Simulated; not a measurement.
# Cu2Au (element-swapped structure): how the settings move a single-point run

Aim: see which settings change the result for Cu2Au (element-swapped structure), by how much, and at what cost.

Program: an electronic-structure code. Level of theory: reference: DFT r2SCAN, plane waves, PAW, scalar-relativistic, no spin polarisation. These are calculated values, not measurements.

## (1) The system as given

Symmetry: R-3m, No. 166, trigonal system. The conventional cell has a = 3.173 Å, b = 3.173 Å, c = 15.629 Å, α = 90.00°, β = 90.00°, γ = 120.00°. Au (site symmetry -3m) has 6 Cu at 2.20 Å as nearest neighbours. Cu (site symmetry 3m) is surrounded by 3 Au at 2.20 Å.

Coordinates:

```cif
data_structure
_symmetry_space_group_name_H-M 'P 1'
_symmetry_Int_Tables_number 1
_cell_length_a 3.1727
_cell_length_b 3.1727
_cell_length_c 5.5223
_cell_angle_alpha 73.306
_cell_angle_beta 106.694
_cell_angle_gamma 120.000
_cell_volume 45.42
loop_
_atom_site_label
_atom_site_type_symbol
_atom_site_fract_x
_atom_site_fract_y
_atom_site_fract_z
_atom_site_occupancy
Au1 Au 0.00000 0.00000 0.00000 1
Cu1 Cu 0.25500 0.74500 0.76500 1
Cu2 Cu 0.74500 0.25500 0.23500 1
```

## (2) Reference

Input file input.yaml:

```yaml
crystal:
  lattice:
    - [3.172743, 0.0, 0.0]
    - [-1.586371, 2.747681, 0.0]
    - [-1.586371, 0.915894, 5.209618]
  atoms:
    - { symbol: Au, position: [0.0, 0.0, 0.0] }
    - { symbol: Cu, position: [0.255, 0.745, 0.765] }
    - { symbol: Cu, position: [0.745, 0.255, 0.235] }
  symmetry: { tolerance: 0.0003 }
kpoints:
  mp_grid: { grid: [7, 7, 7], shift: [0, 0, 0] }
magnetization:
  spin_polarized: false
scf:
  occupations: { method: tetrahedron }
hamiltonian:
  pseudopotentials: { kind: paw }
  xc: r2scan
basis:
  ecutwfc: 500
output:
  forces: true
  stress: true
  eigenvalues: true
```

Started as:

```
> dft run input.yaml --threads 1 --pin off --max-ram 2560MiB --backend cpu --events-out ev --progress --plain --runs-dir out
```

Log, cut to the lines that bear on the results:

```text
Warning: output.forces, output.stress, relax.cell or npt_langevin: where a Kohn–Sham band that disperses or a degenerate level is filled in part under the method tetrahedron, the forces or the stress that this run publishes need not agree with its energy (scf.occupations.method in the [...]
Warning: crystal.lattice misses the space group found at crystal.symmetry.tolerance 3.0e-4 in a digit that the deck types, which is why this is a warning: making the lattice exact moves one of its numbers by a whole unit of that number's last typed decimal, or more. The operation that it [...]
Warning: RAYON_NUM_THREADS=1 ignored (pool sized by the plan → 1); use --threads N
[...]
Pseudopotentials: kind: paw
Pseudopotential: Au, paw, valence charge 19, recommended cutoff 500 eV (meta_gga), Au.paw
Pseudopotential: Cu, paw, valence charge 19, recommended cutoff 500 eV (meta_gga), Cu.paw
Functional definition: r2SCAN
[...]
Crystal: 3 atoms, lattice volume = 45.416 Å³
Basis set: ecut = 500 eV, 1135 PW (Γ), exchange–correlation on 96×96×180 points (64 copies of the dense FFT grid, shifted against one another)
Bands: 35, of which v1, the nominal top of the filled ones, is band 29 counted from 1 (28 counted from 0)
Symmetry: 12 space group operations
Space group: R-3m (ITA 166), of the structure as read, at distance tolerance 1.1e-3 Å
k-points: 44 of 343
[...]
SCF iter   1: F=—  HF=-26421.030195 eV  |F-HF|=—  |Δ(HF+E_count)|=         —  Δρ=3.05e-2  dr2=2.36e-1  dr2_τ=4.01e-2  ethr=1.77e-3  ⟨swp⟩=5.8  Hψ=5802  notcnv=0
[...]
SCF iter   8: F=-26421.010225 eV  HF=-26421.010225 eV  |F-HF|=1.81e-7  |Δ(HF+E_count)|=   2.75e-6  Δρ=1.45e-5  dr2=9.76e-8  dr2_τ=3.09e-9  ethr=1.75e-10  ⟨swp⟩=5.4  Hψ=7633  notcnv=0
[...]
SCF converged after 8 iterations
Stability not checked: this state was not tested for a lower state beside it, because cold or Methfessel-Paxton smearing, or corrected tetrahedra, fill the levels in a way that the test cannot read (fill_not_monotonic; see scf.lower_state_search)
Free energy (F): -26421.010225 eV
[...]
E sigma→0 (E₀):  -26421.010225 eV
Entropy (-TS):   0.000015 eV (0.005 meV/atom)
Fermi energy:    16.142661 eV
[...]
--- Forces (eV/Å), atoms counted from 1 ---
  atom   1  Au     0.00000000     0.00000000     0.00000000
  atom   2  Cu    -0.00000023    -0.00000023    -7.10806600
  atom   3  Cu     0.00000023     0.00000023     7.10806600
[...]
--- Stress (GPa, compression-positive) ---
       64.012104      -0.000000      -0.000000
       -0.000000      64.012104      -0.000000
       -0.000000      -0.000000      49.465584
  P = ⅓ Tr σ = 59.1633 GPa (591.633 kbar)
--- Band table (eV; the first three rows and the last of 44) ---
[...]
```

Wall time 7.3 s (1 thread of Intel Xeon 6975P-C (Granite Rapids), shared host); peak memory 0.54 GiB.

## (3) Variant: chi_scale 0.0

input.yaml, as its differences from that of step 2:

```diff
@@ -16,2 +16,3 @@
   occupations: { method: tetrahedron }
+  initial_density: { chi_scale: 0.0 }
 hamiltonian:
```

Started as:

```
> dft run input.yaml --threads 1 --pin off --max-ram 2560MiB --backend cpu --events-out ev --progress --plain --runs-dir out
```

Log, cut to the lines that bear on the results:

```text
Warning: output.forces, output.stress, relax.cell or npt_langevin: where a Kohn–Sham band that disperses or a degenerate level is filled in part under the method tetrahedron, the forces or the stress that this run publishes need not agree with its energy (scf.occupations.method in the [...]
Warning: crystal.lattice misses the space group found at crystal.symmetry.tolerance 3.0e-4 in a digit that the deck types, which is why this is a warning: making the lattice exact moves one of its numbers by a whole unit of that number's last typed decimal, or more. The operation that it [...]
Warning: RAYON_NUM_THREADS=1 ignored (pool sized by the plan → 1); use --threads N
[...]
Pseudopotentials: kind: paw
Pseudopotential: Au, paw, valence charge 19, recommended cutoff 500 eV (meta_gga), Au.paw
Pseudopotential: Cu, paw, valence charge 19, recommended cutoff 500 eV (meta_gga), Cu.paw
Functional definition: r2SCAN
[...]
Crystal: 3 atoms, lattice volume = 45.416 Å³
Basis set: ecut = 500 eV, 1135 PW (Γ), exchange–correlation on 96×96×180 points (64 copies of the dense FFT grid, shifted against one another)
[...]
Space group: R-3m (ITA 166), of the structure as read, at distance tolerance 1.1e-3 Å
k-points: 44 of 343
[...]
SCF iter   1: F=—  HF=-26421.478641 eV  |F-HF|=—  |Δ(HF+E_count)|=         —  Δρ=8.95e-2  dr2=2.53e0  dr2_τ=2.05e-2  ethr=3.10e-3  ⟨swp⟩=5.1  Hψ=5623  notcnv=0
[...]
SCF iter  11: F=-26421.010223 eV  HF=-26421.010223 eV  |F-HF|=2.37e-8  |Δ(HF+E_count)|=   6.04e-8  Δρ=7.17e-6  dr2=2.39e-8  dr2_τ=2.86e-9  ethr=1.75e-10  ⟨swp⟩=8.0  Hψ=6133  notcnv=0
[...]
SCF converged after 11 iterations
Stability not checked: this state was not tested for a lower state beside it, because cold or Methfessel-Paxton smearing, or corrected tetrahedra, fill the levels in a way that the test cannot read (fill_not_monotonic; see scf.lower_state_search)
Free energy (F): -26421.010223 eV
[...]
E sigma→0 (E₀):  -26421.010223 eV
Entropy (-TS):   0.000015 eV (0.005 meV/atom)
Fermi energy:    16.142649 eV
[...]
--- Forces (eV/Å), atoms counted from 1 ---
  atom   1  Au    -0.00000000     0.00000000     0.00000000
  atom   2  Cu    -0.00000023    -0.00000023    -7.10812233
  atom   3  Cu     0.00000023     0.00000023     7.10812233
[...]
--- Stress (GPa, compression-positive) ---
       64.011940      -0.000000      -0.000000
       -0.000000      64.011940      -0.000000
       -0.000000      -0.000000      49.466742
  P = ⅓ Tr σ = 59.1635 GPa (591.635 kbar)
--- Band table (eV; the first three rows and the last of 44) ---
[...]
```

Run time: 8.3 s. Hardware: 1 thread of Intel Xeon 6975P-C (Granite Rapids), shared host; peak memory 0.49 GiB.

Same state: the changed start leaves the energy within 0.5 meV/atom. Cost: 11 SCF cycles against 8.

## (4) Changed: n_extra_bands 1

input.yaml, as its differences from that of step 2:

```diff
@@ -16,2 +16,3 @@
   occupations: { method: tetrahedron }
+  n_extra_bands: 1
 hamiltonian:
@@ -25 +26,5 @@
   eigenvalues: true
+  write_density: true
+  write_potential: true
+  elf: true
+  volumetric_format: npy
```

Started as:

```
> dft run input.yaml --threads 1 --pin off --max-ram 2560MiB --backend cpu --events-out ev --progress --plain --runs-dir out
```

Log, cut to the lines that bear on the results:

```text
Warning: output.forces, output.stress, relax.cell or npt_langevin: where a Kohn–Sham band that disperses or a degenerate level is filled in part under the method tetrahedron, the forces or the stress that this run publishes need not agree with its energy (scf.occupations.method in the [...]
Warning: crystal.lattice misses the space group found at crystal.symmetry.tolerance 3.0e-4 in a digit that the deck types, which is why this is a warning: making the lattice exact moves one of its numbers by a whole unit of that number's last typed decimal, or more. The operation that it [...]
Warning: RAYON_NUM_THREADS=1 ignored (pool sized by the plan → 1); use --threads N
scf.n_extra_bands = 1 over 29 filled bands (N_el = 57.0): the run solves 30 bands
[...]
Pseudopotentials: kind: paw
Pseudopotential: Au, paw, valence charge 19, recommended cutoff 500 eV (meta_gga), Au.paw
Pseudopotential: Cu, paw, valence charge 19, recommended cutoff 500 eV (meta_gga), Cu.paw
Functional definition: r2SCAN
[...]
Crystal: 3 atoms, lattice volume = 45.416 Å³
Basis set: ecut = 500 eV, 1135 PW (Γ), exchange–correlation on 96×96×180 points (64 copies of the dense FFT grid, shifted against one another)
[...]
Space group: R-3m (ITA 166), of the structure as read, at distance tolerance 1.1e-3 Å
k-points: 44 of 343
[...]
SCF iter   1: F=—  HF=-26421.030159 eV  |F-HF|=—  |Δ(HF+E_count)|=         —  Δρ=3.04e-2  dr2=2.36e-1  dr2_τ=4.02e-2  ethr=1.77e-3  ⟨swp⟩=5.8  Hψ=4694  notcnv=0
[...]
SCF iter   9: F=-26421.010223 eV  HF=-26421.010223 eV  |F-HF|=3.22e-9  |Δ(HF+E_count)|=   1.36e-6  Δρ=4.58e-6  dr2=2.33e-8  dr2_τ=7.97e-10  ethr=1.75e-10  ⟨swp⟩=8.4  Hψ=9247  notcnv=0
[...]
SCF converged after 9 iterations
Stability not checked: this state was not tested for a lower state beside it, because cold or Methfessel-Paxton smearing, or corrected tetrahedra, fill the levels in a way that the test cannot read (fill_not_monotonic; see scf.lower_state_search)
Free energy (F): -26421.010223 eV
[...]
E sigma→0 (E₀):  -26421.010223 eV
Entropy (-TS):   0.000015 eV (0.005 meV/atom)
Fermi energy:    16.142715 eV
[...]
--- Forces (eV/Å), atoms counted from 1 ---
  atom   1  Au     0.00000000     0.00000000     0.00000000
  atom   2  Cu    -0.00000023    -0.00000023    -7.10814389
  atom   3  Cu     0.00000023     0.00000023     7.10814389
[...]
--- Stress (GPa, compression-positive) ---
       64.012309      -0.000000      -0.000000
       -0.000000      64.012309      -0.000000
       -0.000000      -0.000000      49.466401
  P = ⅓ Tr σ = 59.1637 GPa (591.637 kbar)
--- Band table (eV; the first three rows and the last of 44) ---
[...]
```

Run time: 8.5 s. Hardware: 1 thread of Intel Xeon 6975P-C (Granite Rapids), shared host; peak memory 0.52 GiB.

The changed band count doesn't alter the result here (within 0.5 meV/atom).

## (5) Changed: xc pbesol

input.yaml, as its differences from that of step 2:

```diff
@@ -18,3 +18,3 @@
   pseudopotentials: { kind: paw }
-  xc: r2scan
+  xc: pbesol
 basis:
```

Started as:

```
> dft run input.yaml --threads 1 --pin off --max-ram 2560MiB --backend cpu --events-out ev --progress --plain --runs-dir out
```

Log, cut to the lines that bear on the results:

```text
Warning: output.forces, output.stress, relax.cell or npt_langevin: where a Kohn–Sham band that disperses or a degenerate level is filled in part under the method tetrahedron, the forces or the stress that this run publishes need not agree with its energy (scf.occupations.method in the [...]
Warning: crystal.lattice misses the space group found at crystal.symmetry.tolerance 3.0e-4 in a digit that the deck types, which is why this is a warning: making the lattice exact moves one of its numbers by a whole unit of that number's last typed decimal, or more. The operation that it [...]
Warning: RAYON_NUM_THREADS=1 ignored (pool sized by the plan → 1); use --threads N
[...]
Pseudopotentials: kind: paw
Pseudopotential: Au, paw, valence charge 19, recommended cutoff 420 eV (normal), Au.paw
Pseudopotential: Cu, paw, valence charge 19, recommended cutoff 420 eV (normal), Cu.paw
Functional definition: PBEsol
[...]
Crystal: 3 atoms, lattice volume = 45.416 Å³
Basis set: ecut = 500 eV, 1135 PW (Γ), exchange–correlation on 48×48×90 points (8 copies of the dense FFT grid, shifted against one another)
Bands: 35, of which v1, the nominal top of the filled ones, is band 29 counted from 1 (28 counted from 0)
Symmetry: 12 space group operations
Space group: R-3m (ITA 166), of the structure as read, at distance tolerance 1.1e-3 Å
k-points: 44 of 343
[...]
SCF iter   1: F=—  HF=-26179.676857 eV  |F-HF|=—  |Δ(HF+E_count)|=         —  Δρ=1.82e-2  dr2=9.85e-2  ethr=1.77e-3  ⟨swp⟩=5.8  Hψ=5867  notcnv=0
[...]
SCF iter   9: F=-26179.657853 eV  HF=-26179.657853 eV  |F-HF|=1.50e-8  |Δ(HF+E_count)|=   2.48e-6  Δρ=6.45e-6  dr2=2.32e-8  ethr=1.75e-10  ⟨swp⟩=6.8  Hψ=6136  notcnv=0
[...]
SCF converged after 9 iterations
Stability not checked: this state was not tested for a lower state beside it, because cold or Methfessel-Paxton smearing, or corrected tetrahedra, fill the levels in a way that the test cannot read (fill_not_monotonic; see scf.lower_state_search)
Free energy (F): -26179.657853 eV
[...]
E sigma→0 (E₀):  -26179.657853 eV
Entropy (-TS):   0.000006 eV (0.002 meV/atom)
Fermi energy:    16.044340 eV
[...]
--- Forces (eV/Å), atoms counted from 1 ---
  atom   1  Au    -0.00000000     0.00000000     0.00000000
  atom   2  Cu    -0.00000022    -0.00000022    -6.98133575
  atom   3  Cu     0.00000022     0.00000022     6.98133575
[...]
--- Stress (GPa, compression-positive) ---
       60.488972      -0.000000      -0.000000
       -0.000000      60.488972      -0.000000
       -0.000000      -0.000000      47.405149
  P = ⅓ Tr σ = 56.1277 GPa (561.277 kbar)
--- Band table (eV; the first three rows and the last of 44) ---
[...]
```

Run time: 4 s. Hardware: 1 thread of Intel Xeon 6975P-C (Granite Rapids), shared host; peak memory 0.42 GiB.

A change of functional puts the total energy on another scale; the pressure goes from 59.2 to 56.1 GPa and the largest force goes from 7.11 to 6.98 eV/Å. At this fixed cell a lower pressure means that this functional prefers a smaller volume than the reference. Cost: 9 SCF cycles against 8, 4 s against 7.3 s.

## (6) Side by side

```
               run     ending   energy change  pressure (GPa)  gap (eV)  force (eV/Å)  cycles   time
         reference  converged               0            59.2      0.00          7.11       8  7.3 s
  1: chi_scale 0.0  converged    0.0 meV/atom            59.2      0.00          7.11      11  8.3 s
2: n_extra_bands 1  converged    0.0 meV/atom            59.2      0.00          7.11       9  8.5 s
      3: xc pbesol  converged  not comparable            56.1      0.00          6.98       9    4 s
```

Times don't compare one to one where runs were asked for different outputs or read a saved state (see the inputs); cycles may leave out searches for a lower state.

Residual by cycle in the longest SCF loop of each run; runs are numbered as in the table. The quantity is the density residual dr2, in eV.

```
cycle  reference    run 1    run 2    run 3
    1      0.236     2.53    0.236   0.0985
    2     0.0295    0.316   0.0287   0.0401
    3     0.0238    0.398   0.0237  0.00467
    4    0.00343    0.024  0.00345   9.2e-4
    5     1.4e-4  0.00986   1.4e-4   7.8e-5
    6     1.3e-5   9.8e-4   1.2e-5   2.0e-5
    7     1.5e-6   1.7e-4   1.5e-6   5.3e-6
    8     9.8e-8   2.1e-5   1.0e-7   4.5e-7
    9          -   3.4e-6   2.3e-8   2.3e-8
   10          -   1.9e-7        -        -
   11          -   2.4e-8        -        -
```

What this shows: Of the converged runs whose energies compare with the reference's, none moves it noticeably. The pressure spans 56.1 to 59.2 GPa over the reference and the converged variants. The structure is not at rest: the sound run finds 59 GPa, so these are no properties of the relaxed crystal. 

The reference is no final answer either: it is run without spin, though an odd electron count or open d shells could carry moments; its mesh is coarse for a cell with so small a gap or none; the structure is made up and not relaxed.
